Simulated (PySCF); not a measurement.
# CI₂: singlet, from a bent start

The task is one start of a wider search on CI₂: the singlet, built as bent. It is relaxed, tested by its Hessian and followed downhill if it is a saddle.

Computed with PySCF 2.14.0. Level: PBE0, basis C def2-SVP, I def2-SVP with ECP28, scalar-relativistic core potentials, no spin–orbit coupling, density fitting.

### Step 1. The system as given

3 atoms, charge 0, spin multiplicity 1.

Bond lengths: C1–I2 2.080 Å, C1–I3 2.080 Å. Angles: I2–C1–I3 110.0°.

Z-matrix (Å, degrees; charge 0 multiplicity 1):
```
C
I  1 2.0799
I  1 2.0799 2 110.00
```

### Step 2. The SCF at the typed geometry

One driver script runs all steps and calls PySCF; scf.py shows how it sets up the SCF of each step. The optimiser is the driver's own. After this first run the driver tries any further starts and a stability analysis.

The input, scf.py:

```python
from pyscf import gto, scf, dft
mol = gto.M(atom='''
C      0.000000     0.000000     0.000000
I      1.703800     0.000000     1.193000
I     -1.703800     0.000000     1.193000''',
    basis={'C': 'def2-SVP', 'I': 'def2-SVP'},
    ecp={'I': 'def2-SVP'},
    charge=0, spin=0)
mf = dft.RKS(mol, xc='PBE0')
mf.grids.atom_grid = (50, 194)
aux = {'C': 'def2-universal-JKFIT', 'I': 'def2-universal-JKFIT'}
mf = mf.density_fit(auxbasis=aux)
mf.conv_tol = 1e-08
mf.diis_space = 10
mf.max_cycle = 60
mf.init_guess = 'huckel'
mf.verbose = 4
mf.kernel()
```

Started as:

```bash
> OMP_NUM_THREADS=2 python axn.py task.json out
```

Log, cut to the lines that bear on the results:

```text
[... the frontier levels of the middle cycles are left out ...]
init E= -632.772278082231
  HOMO = -0.30910626579303  LUMO = -0.296981446987768  gap/eV = 0.32993
cycle= 1 E= -629.99949960507  delta_E= 2.77  |g|= 3.11  |ddm|= 3.82
  HOMO = 0.112026290960739  LUMO = 0.13477600969107  gap/eV = 0.61905
cycle= 2 E= -626.047353224929  delta_E= 3.95  |g|= 3.07  |ddm|= 15.7
  HOMO = -0.274251169822913  LUMO = -0.249691503386689  gap/eV = 0.66830
cycle= 3 E= -632.482428831309  delta_E= -6.44  |g|=  1.6  |ddm|= 15.5
cycle= 4 E= -632.887196105483  delta_E= -0.405  |g|= 1.21  |ddm|=  1.1
cycle= 5 E= -633.261900153602  delta_E= -0.375  |g|= 0.417  |ddm|= 0.809
cycle= 6 E= -633.319866323694  delta_E= -0.058  |g|= 0.0978  |ddm|= 0.442
cycle= 7 E= -633.32266393497  delta_E= -0.0028  |g|= 0.026  |ddm|= 0.132
cycle= 8 E= -633.322882481761  delta_E= -0.000219  |g|= 0.00421  |ddm|= 0.0441
cycle= 9 E= -633.322886082131  delta_E= -3.6e-06  |g|= 0.00249  |ddm|= 0.00525
cycle= 10 E= -633.322888043065  delta_E= -1.96e-06  |g|= 0.000527  |ddm|= 0.00234
cycle= 11 E= -633.322888129256  delta_E= -8.62e-08  |g|= 9.49e-05  |ddm|= 0.000521
cycle= 12 E= -633.322888132167  delta_E= -2.91e-09  |g|= 5.37e-06  |ddm|= 0.000124
  HOMO = -0.250771781049359  LUMO = -0.1332572496353  gap/eV = 3.19773
Extra cycle  E= -633.322888132117  delta_E= 5.08e-11  |g|= 1.4e-05  |ddm|= 2.13e-05
converged SCF energy = -633.322888132117
```

This step, with its further starts and checks, needed 16 s of wall time on 2 threads, shared host.

The starts that the driver tried:

```
                      start  energy (Eh)
    the minimal-basis guess  -633.322888
a thermally smeared density  -633.322888
      a smeared PBE density  -633.322888
```

No lower closed-shell solution turned up from the other starts or in the test of internal stability.

### Step 3. Relaxing the singlet from the bent start

The program finds C2v symmetry in the start, which this walk keeps.

scf.py: that of step 2 with these lines changed.

```diff
@@ -3,3 +3,3 @@
-C      0.000000     0.000000     0.000000
-I      1.703800     0.000000     1.193000
-I     -1.703800     0.000000     1.193000''',
+C      0.000000     0.000000    -1.139142
+I      1.703800    -0.000000     0.053858
+I     -1.703800     0.000000     0.053858''',
@@ -16 +15,0 @@
-mf.init_guess = 'huckel'
```

Energy and gradient, step by step:

```
step  energy (Eh)  change (kJ/mol)  largest symmetric gradient (Eh/bohr)
   0  -633.322888             0.00                               0.00998
   1  -633.323520            -1.66                               0.00417
   2  -633.323665            -2.04                               0.00028
   3  -633.323666            -2.04                               0.00001
```

The walk took 16 s.

Geometry (Å) and forces (eV/Å) at some steps:

```
step 0
C    0.000   0.000  -1.139   0.000   0.000  -0.171
I    1.704   0.000   0.054   0.513   0.000   0.085
I   -1.704   0.000   0.054  -0.513   0.000   0.085
step 1
C    0.000   0.000  -1.130   0.000   0.000  -0.065
I    1.730   0.000   0.049   0.214   0.000   0.032
I   -1.730   0.000   0.049  -0.214   0.000   0.032
step 2
C    0.000   0.000  -1.122   0.000   0.000  -0.004
I    1.749   0.000   0.045   0.014   0.000   0.002
I   -1.749   0.000   0.045  -0.014   0.000   0.002
step 3
C    0.000   0.000  -1.121   0.000   0.000   0.000
I    1.750   0.000   0.045   0.000   0.000   0.000
I   -1.750   0.000   0.045   0.000   0.000   0.000
```

End point (C2v, 3 steps, 2.0 kJ/mol gained): C–I 2.103 Å (×2); I–C–I 112.6°.

### Step 4. Is it a minimum? Harmonic modes

The point is checked on the finer grid, and tightened if its gradient asks for it. The Hessian and the dipole derivatives come from central differences of analytic gradients, with steps of 0.01 bohr.

scf.py: that of step 3 with these lines changed.

```diff
@@ -3,3 +3,3 @@
-C      0.000000     0.000000    -1.139142
-I      1.703800    -0.000000     0.053858
-I     -1.703800     0.000000     0.053858''',
+C      0.000000    -0.000000    -1.113807
+I      1.750380    -0.000000     0.052660
+I     -1.750380     0.000000     0.052660''',
@@ -10 +10 @@
-mf.grids.atom_grid = (50, 194)
+mf.grids.atom_grid = (75, 302)
@@ -13 +12,0 @@
-mf.conv_tol = 1e-08
```

The driver hands on the density of the step before, so the log starts near convergence.

Log of the central SCF (cycles and frontier levels):

```text
init E= -633.323683706109
  HOMO = -0.250601313224118  LUMO = -0.135147608130136  gap/eV = 3.14166
cycle= 1 E= -633.323683706079  delta_E= 2.93e-11  |g|= 1.05e-05  |ddm|= 1.63e-05
  HOMO = -0.250599252922507  LUMO = -0.135144322481937  gap/eV = 3.14169
cycle= 2 E= -633.323683705849  delta_E= 2.31e-10  |g|= 2.85e-05  |ddm|= 4.51e-05
  HOMO = -0.250600789861622  LUMO = -0.135146775667621  gap/eV = 3.14166
cycle= 3 E= -633.323683706113  delta_E= -2.64e-10  |g|= 2.89e-07  |ddm|= 3.29e-05
  HOMO = -0.250600774169598  LUMO = -0.135146754708156  gap/eV = 3.14166
cycle= 4 E= -633.323683706114  delta_E= -1.36e-12  |g|= 1.16e-08  |ddm|= 4.34e-07
  HOMO = -0.25060077396312  LUMO = -0.135146755429197  gap/eV = 3.14166
Extra cycle  E= -633.323683706114  delta_E= 6.82e-13  |g|= 9.03e-09  |ddm|= 7.39e-08
converged SCF energy = -633.323683706114
```

The whole step took 35 s.

Geometry: C2v; C–I 2.103 Å (×2); I–C–I 112.6°.

Harmonic modes (main isotopes):

```
symmetry  ω (cm⁻¹)  IR (km/mol)  μ (u)
      a1       135          0.5  93.73
      a1       512          6.1  12.96
      b2       601          288  12.74
```

Every mode is real; the point is a minimum.

Properties at this point:

| Item | Value |
| --- | --- |
| Dipole moment | 1.63 D |
| Highest occupied level | -6.82 eV |
| Lowest empty level | -3.68 eV |
| Rotational constants | 1.081, 0.02168, 0.02125 cm⁻¹ |
| Zero-point energy | 7.5 kJ/mol |
| Principal polarisabilities | 35.1, 48.4, 115.8 bohr³ |
| Atomisation energy without zero-point energy | 510 kJ/mol |
| Principal traceless quadrupole moments about the centre of mass | -6.47, 0.10, 6.36 D Å |
| Entropy at 298.15 K and 1 bar | 304.6 J/(mol K) |
| Heat capacity Cp at 298.15 K | 50.7 J/(mol K) |
| Enthalpy at 298.15 K above 0 K | 12.66 kJ/mol |
| Rotational symmetry number | 2 |

Charges (e) and bond orders:

```tsv
atom	Mulliken	Löwdin	polar tensor	Mayer order to C1
C1	-0.25	-0.41	0.59	–
I2,3	0.12	0.21	-0.30	1.30
```

Mulliken populations on C1: s 3.88, p 2.34, d 0.02.

### Step 5. The broken-symmetry singlet

A stability analysis found the closed shell of the lowest minimum unstable towards spin polarisation, so the unrestricted solution is followed.

The program finds C2v symmetry in the start, which may break. The walk stops when the largest gradient is under 0.0003 Eh/bohr and the energy has settled too.

scf.py: that of step 4 with these lines changed.

```diff
@@ -3 +3 @@
-C      0.000000    -0.000000    -1.113807
+C      0.000000     0.000000    -1.113807
@@ -9,2 +9,2 @@
-mf = dft.RKS(mol, xc='PBE0')
-mf.grids.atom_grid = (75, 302)
+mf = dft.UKS(mol, xc='PBE0')
+mf.grids.atom_grid = (50, 194)
@@ -12,0 +13 @@
+mf.conv_tol = 1e-08
```

The optimiser's trace:

```
step  energy (Eh)  change (kJ/mol)  largest gradient (Eh/bohr)
   0  -633.324820             0.00                     0.00591
   1  -633.325053            -0.61                     0.00203
   2  -633.325093            -0.72                     0.00021
   3  -633.325094            -0.72                     0.00009
```

The walk took 22 s.

After 3 steps and 0.7 kJ/mol it ends at C2v: C–I 2.089 Å (×2); I–C–I 115.5°.

### Step 6. Is it a minimum? Harmonic modes

The same treatment as at the point before.

scf.py: that of step 5 with these lines changed.

```diff
@@ -3,3 +3,3 @@
-C      0.000000     0.000000    -1.113807
-I      1.750380    -0.000000     0.052660
-I     -1.750380     0.000000     0.052660''',
+C      0.000000    -0.000000    -1.063988
+I      1.766595    -0.000000     0.050305
+I     -1.766595     0.000000     0.050305''',
@@ -10 +10 @@
-mf.grids.atom_grid = (50, 194)
+mf.grids.atom_grid = (75, 302)
@@ -13 +12,0 @@
-mf.conv_tol = 1e-08
```

SCF at the final geometry:

```text
init E= -633.325109971465
[... the frontier-level lines of each cycle are left out ...]
cycle= 1 E= -633.325109969941  delta_E= 1.52e-09  |g|= 6.46e-05  |ddm|= 0.000115
cycle= 2 E= -633.325109956086  delta_E= 1.39e-08  |g|= 0.000161  |ddm|= 0.000269
cycle= 3 E= -633.325109973194  delta_E= -1.71e-08  |g|= 6.66e-06  |ddm|= 0.000181
cycle= 4 E= -633.325109973634  delta_E= -4.4e-10  |g|= 6.42e-06  |ddm|= 8.16e-05
cycle= 5 E= -633.325109973914  delta_E= -2.79e-10  |g|= 1.13e-07  |ddm|= 0.000122
cycle= 6 E= -633.325109973915  delta_E= -1.48e-12  |g|= 4.96e-08  |ddm|= 4.46e-07
Extra cycle  E= -633.325109973913  delta_E= 1.71e-12  |g|= 6.71e-08  |ddm|= 2.26e-07
converged SCF energy = -633.325109973913  <S^2> = 0.3662945  2S+1 = 1.5700885
```

The whole step needed 64 s of wall time on 2 threads, shared host.

Geometry: C2v; C–I 2.089 Å (×2); I–C–I 115.5°.

Modes, for the most abundant isotopes:

```
ω (cm⁻¹)  IR (km/mol)
     128          0.7
     465          0.8
     634          268
```

Every mode is real; the point is a minimum.

The SCF density has lower symmetry than the nuclear frame, so the modes carry no labels.

Constants and moments:

* Dipole moment: 1.49 D
* Highest occupied level: -6.86 eV
* Lowest empty level: -3.37 eV
* Rotational constants: 1.185, 0.02128, 0.02091 cm⁻¹
* Zero-point energy: 7.3 kJ/mol
* Principal polarisabilities: 35.1, 47.7, 113.5 bohr³
* Atomisation energy without zero-point energy: 514 kJ/mol
* Principal traceless quadrupole moments about the centre of mass: -5.76, -0.80, 6.56 D Å
* Entropy at 298.15 K and 1 bar: 305.1 J/(mol K)
* Heat capacity Cp at 298.15 K: 50.9 J/(mol K)
* Enthalpy at 298.15 K above 0 K: 12.74 kJ/mol
* Rotational symmetry number: 2
* Spin squared ⟨S²⟩: 0.366

Charges (e) and bond orders:

| atom | Mulliken | Löwdin | polar tensor | spin (Mulliken) | Mayer order to C1 |
| --- | --- | --- | --- | --- | --- |
| C1 | -0.26 | -0.42 | 0.52 | 0.00 | – |
| I2,3 | 0.13 | 0.21 | -0.26 | 0.00 | 1.26 |

Outer orbital energies (eV). α occupied: -20.01, -15.53, -10.96, -9.83, -9.31, -8.10, -7.69, -6.86; empty: -3.37, -1.66, 0.02, 6.00. β occupied: -20.01, -15.53, -10.96, -9.83, -9.31, -8.10, -7.69, -6.86; empty: -3.37, -1.66, 0.02, 6.00.

Mulliken populations on C1: s 3.80, p 2.43, d 0.02.

### Step 7. The points found, side by side

| spin | group | bonds | imaginary modes (cm⁻¹) | ΔE (kJ/mol) | with zero-point energy |
| --- | --- | --- | --- | --- | --- |
| broken-symmetry (Ms = 0) | C2v (density of lower symmetry) | C–I 2.089 Å (×2) | none | 0.0 | 0.0 |
| singlet | C2v | C–I 2.103 Å (×2) | none | 3.7 | 3.9 |

### Step 8. Real-space pictures of the lowest minimum

The plane holds C1 at (0.00, 0.00), I2 at (2.09, 0.00), I3 at (-0.90, 1.88) Å. Columns run from x = -2.85 to 4.35 Å, rows from y = 4.05 (top) to -1.95 Å, in steps of 0.3 Å. Electrons inside core potentials are absent.

Density (cut at 5 e/Å³):

Ten steps from '0' (0.000 e/Å³) to '9' (5.000 e/Å³), finer at the low end (step k begins (100^(k/10) - 1)/99 of the way up):
```
0000000000000000000000000
0000000110000000000000000
0000112221100000000000000
0001233433210000000000000
0012455554321000000000000
0124578875431000000000000
0135699997532100000000000
1235799997532100110000000
1235799997532111222110000
0134689986432223333211000
0123566665533345555421000
0012345566554456776532100
0001234567765569999642100
0000123579976679999753100
0000013579976679999753100
0000013567765569999642100
0000012455554456776532100
0000001233332345555421000
0000000112211123333210000
0000000000000111221100000
0000000000000000110000000
```

ELF (0 where the density is under 0.005 e/Å³):

Ten even steps from '0' (0.00) to '9' (0.98):
```
0000001222200000000000000
0000123455542000000000000
0011346777765200000000000
1124567788876300000000000
2356654578986300000000000
3577523226886200000000000
5787358843785000134420000
6887270072673001466653000
7897266662551014788764200
6898425523530047889876310
6788742236631267778886410
4677654588764553224787410
2343323685477623773376410
0110014855558627137256310
0000027974458527137256310
0000158998687523773366310
0000169999974453224676310
0000268999851367778875210
0000068998610268899875200
0000036775200147888763100
0000000331000035777642000
```

Highest occupied orbital at -6.86 eV (sign arbitrary; one member if degenerate):

Ten even steps from '0' (-0.49 Å^-3/2) to '9' (0.67 Å^-3/2):
```
4444444444444444444444444
4444444444444444444444444
4444455555444444444444444
4444455555544444444444444
4444556666554444444444444
4444455566554444444444444
4333442145554444444444444
3333344335444444444444444
3332247644444444455544444
3332223333334444555554444
3332222222333444566555444
3333322332223344566655444
4333334443122334435665444
4444445663023224413555444
4444445799543224644555444
4444455789864222444444444
4444455677754321223344444
4444445566654322223344444
4444444555544333333344444
4444444444444333333344444
4444444444444433333344444
```

Making the fields took 1.7 s.

### Step 9. Results

```
                                          quantity                           value
                                           minimum   broken-symmetry (Ms = 0), C2v
                                          geometry  C–I 2.089 Å (×2); I–C–I 115.5°
                                wavenumbers (cm⁻¹)                   128, 465, 634
                                     dipole moment                          1.49 D
highest occupied, lowest empty level (either spin)                 -6.86, -3.37 eV
                         polar-tensor charge of C1                         +0.52 e
                                 zero-point energy                      7.3 kJ/mol
                               entropy at 298.15 K                 305.1 J/(mol K)
         atomisation energy (no zero-point energy)                      514 kJ/mol
                                              ⟨S²⟩                           0.366
```

**Reading.** The molecule stays C2v, as typed, and the end point is a minimum. The determinant is spin-contaminated (⟨S²⟩ = 0.37 against 0.00), so it is no pure spin state. The strongest infrared band lies at 634 cm⁻¹. Other starts or spin states, not run here, may lie lower. The determinant is spin-contaminated (⟨S²⟩ = 0.37, pure value 0.00). The SCF density has lower symmetry than the nuclear frame. Spin–orbit coupling is left out.

The search up to here took 2.7 min.
